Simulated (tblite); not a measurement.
# C6H4F2 (1,4-difluorobenzene) at IPEA1-xTB

What is the energy change on altering one bond length of C6H4F2 (1,4-difluorobenzene) at IPEA1-xTB? 

The calculation is run with tblite 0.8.0.

14 further runs of the same task are left out: 14 set aside as unsound or not needed.

## 1. The system as given

C6H4F2 has 12 atoms, charge 0, and is taken as a singlet. SMILES: `Fc1ccc(F)cc1`. The coordinates come from a GFN2-xTB relaxation.

Bond lengths: F1–C2 1.347 Å, C2–C3 1.384 Å, C3–C4 1.383 Å, C4–C5 1.384 Å, C5–F6 1.348 Å, C5–C7 1.384 Å, C2–C8 1.384 Å, C7–C8 1.383 Å, C3–H9 1.078 Å, C4–H10 1.078 Å, C7–H11 1.078 Å, C8–H12 1.078 Å. Some angles: F1–C2–C3 118.9°, F1–C2–C8 118.9°, C3–C2–C8 122.2°, C2–C3–C4 118.9°, C3–C4–C5 118.9°, C4–C5–F6 118.9°, C4–C5–C7 122.2°, F6–C5–C7 118.9°, C5–C7–C8 118.9°, C2–C8–C7 118.9°.

## 2. Energy and gradient at IPEA1-xTB

File script.py:

```python
import json
import numpy as np
from ase import Atom, Atoms
from tblite.ase import TBLite
from ase.units import Debye

atoms = Atoms([
    Atom("F", (0.819490, -1.509770, 2.092640)),
    Atom("C", (0.411960, -0.758770, 1.051010)),
    Atom("C", (0.724150, 0.589780, 1.036960)),
    Atom("C", (0.305430, 1.360910, -0.031920)),
    Atom("C", (-0.411770, 0.758690, -1.051270)),
    Atom("F", (-0.820250, 1.510870, -2.092120)),
    Atom("C", (-0.723970, -0.589560, -1.037110)),
    Atom("C", (-0.304900, -1.361010, 0.031960)),
    Atom("H", (1.285670, 1.019040, 1.851430)),
    Atom("H", (0.527000, 2.414930, -0.082260)),
    Atom("H", (-1.285110, -1.020380, -1.850620)),
    Atom("H", (-0.527690, -2.414740, 0.081300)),
])
start = atoms.get_positions()

atoms.calc = TBLite(method="IPEA1-xTB", accuracy=0.1, spin_polarization=1.0)
print(f"E: {atoms.get_potential_energy():.6f} eV")
print(f"Dipole: {np.linalg.norm(atoms.get_dipole_moment()) / Debye:.4f} D")
print("Charges:", np.round(atoms.get_charges(), 4))
print("Forces (eV/angstrom):")
for a, F in zip(atoms, atoms.get_forces()):
    print(f"{a.symbol:<2} {F[0]:11.6f} {F[1]:11.6f} {F[2]:11.6f}")
json.dump(dict(energy=atoms.get_potential_energy(), forces=atoms.get_forces().tolist(), dipole=atoms.get_dipole_moment().tolist(), charges=atoms.get_charges().tolist(),
               symbols=atoms.get_chemical_symbols(), start=start.tolist(), final=atoms.positions.tolist()), open("results.json", "w"))
```

The run is started by

```
$ python script.py
```

Standard output:

```text
------------------------------------------------------------
  cycle        total energy    energy error   density error
------------------------------------------------------------
      1     -27.39681580116  -2.7792142E+01   4.0359773E-01
      2     -27.44290713696  -4.6091336E-02   2.4357940E-01
      3     -27.18452690291   2.5838023E-01   1.5451883E-01
      4     -27.49893817137  -3.1441127E-01   5.9606281E-03
      5     -27.49916353988  -2.2536852E-04   2.1855405E-03
      6     -27.49920133593  -3.7796050E-05   1.2674296E-04
      7     -27.49920143320  -9.7266671E-08   6.9220237E-05
      8     -27.49920141432   1.8878939E-08   4.6278269E-05
      9     -27.49920144536  -3.1045481E-08   1.7961456E-05
     10     -27.49920145060  -5.2385190E-09   1.2356554E-06
------------------------------------------------------------

 total:                                   0.044 sec
E: -748.291386 eV
Dipole: 0.0039 D
Charges: [-0.1747  0.1123 -0.0184 -0.0184  0.1123 -0.1748 -0.0184 -0.0184  0.0496
  0.0496  0.0496  0.0496]
Forces (eV/angstrom):
F    -0.053084    0.094773   -0.137775
C     0.023013   -0.024877    0.055706
C     0.068477   -0.092593    0.149824
C    -0.048786    0.125389   -0.137020
C    -0.023145    0.039322   -0.051940
F     0.058912   -0.106544    0.146547
C    -0.056355    0.079030   -0.132521
C     0.035631   -0.114252    0.115119
H     0.040409    0.067443    0.048822
H     0.037036    0.089727    0.026136
H    -0.049204   -0.064140   -0.062697
H    -0.032903   -0.093279   -0.020201
```

Wall time 0.56 s (1 thread of Intel Xeon at 2.50GHz (Skylake/Cascade Lake), shared host).

## 3. The distorted shape

File script.py:

```python
"""IPEA1-xTB energy and gradient with ASE"""
import json
import numpy as np
from ase import Atoms
from ase.units import Bohr
from tblite.ase import TBLite
from ase.units import kJ, mol as mol_
from ase.units import Debye

atoms = Atoms(["F", "C", "C", "C", "C", "F", "C", "C", "H", "H", "H", "H"], positions=Bohr * np.array([
    [1.664110, -3.065894, 4.249726],
    [0.778492, -1.433867, 1.986121],
    [1.368445, 1.114523, 1.959570],
    [0.577179, 2.571747, -0.060320],
    [-0.778133, 1.433716, -1.986612],
    [-1.550048, 2.855131, -3.953534],
    [-1.368105, -1.114107, -1.959854],
    [-0.576177, -2.571936, 0.060396],
    [2.429564, 1.925707, 3.498696],
    [0.995886, 4.563556, -0.155449],
    [-2.428506, -1.928239, -3.497165],
    [-0.997190, -4.563197, 0.153635],
]))
start = atoms.get_positions()

atoms.calc = TBLite(method="IPEA1-xTB", accuracy=0.1, spin_polarization=1.0, verbosity=0)
print(f"Energy: {atoms.get_potential_energy() / (kJ / mol_):.6f} kJ/mol")
print(f"Dipole: {np.linalg.norm(atoms.get_dipole_moment()) / Debye:.4f} D")
for a, q in zip(atoms, atoms.get_charges()):
    print(f"{a.symbol}{a.index + 1} {q:+.4f}")
print("Forces (eV/angstrom):")
for a, F in zip(atoms, atoms.get_forces()):
    print(f"{a.symbol:<2} {F[0]:11.6f} {F[1]:11.6f} {F[2]:11.6f}")
json.dump(dict(energy=atoms.get_potential_energy(), forces=atoms.get_forces().tolist(), dipole=atoms.get_dipole_moment().tolist(), charges=atoms.get_charges().tolist(),
               symbols=atoms.get_chemical_symbols(), start=start.tolist(), final=atoms.positions.tolist()), open("results.json", "w"))
```

The run is started by

```
$ python script.py
```

Standard output:

```text
Energy: -72140.687107 kJ/mol
Dipole: 1.4955 D
F1 -0.2486
C2 +0.1096
C3 -0.0041
C4 -0.0126
C5 +0.1187
F6 -0.1683
C7 -0.0127
C8 -0.0041
H9 +0.0551
H10 +0.0559
H11 +0.0560
H12 +0.0550
Forces (eV/angstrom):
F    -1.474751    2.715726   -3.770887
C     0.868445   -1.583730    2.216679
C     0.266185   -0.711329    0.762144
C    -0.089152    0.006286   -0.158399
C    -0.057588    0.102858   -0.139580
F     0.102982   -0.187752    0.258828
C     0.006537    0.155940   -0.053353
C     0.369356   -0.474543    0.860294
H     0.034513    0.092051    0.028037
H     0.051274    0.057321    0.065042
H    -0.031645   -0.090267   -0.020537
H    -0.046155   -0.082561   -0.048268
```

Wall time 0.6 s (1 thread of Intel Xeon at 2.50GHz (Skylake/Cascade Lake), shared host).

## 4. Outcome

Level: IPEA1-xTB.

```
                                                         quantity         value
                                        first shape: total energy  -27.49920 Eh
                                       first shape: dipole moment        0.00 D
                            first shape: largest force on an atom    0.192 eV/Å
                                    distorted shape: total energy  -27.47694 Eh
                                   distorted shape: dipole moment        1.50 D
                        distorted shape: largest force on an atom    4.875 eV/Å
energy change with the F1–C2 bond stretched from 1.347 to 1.549 Å      0.606 eV
```

With the F1–C2 bond stretched from 1.347 to 1.549 Å the energy rises by 0.61 eV (58.5 kJ/mol). The first shape isn't relaxed at this level, so the change isn't measured from a minimum.
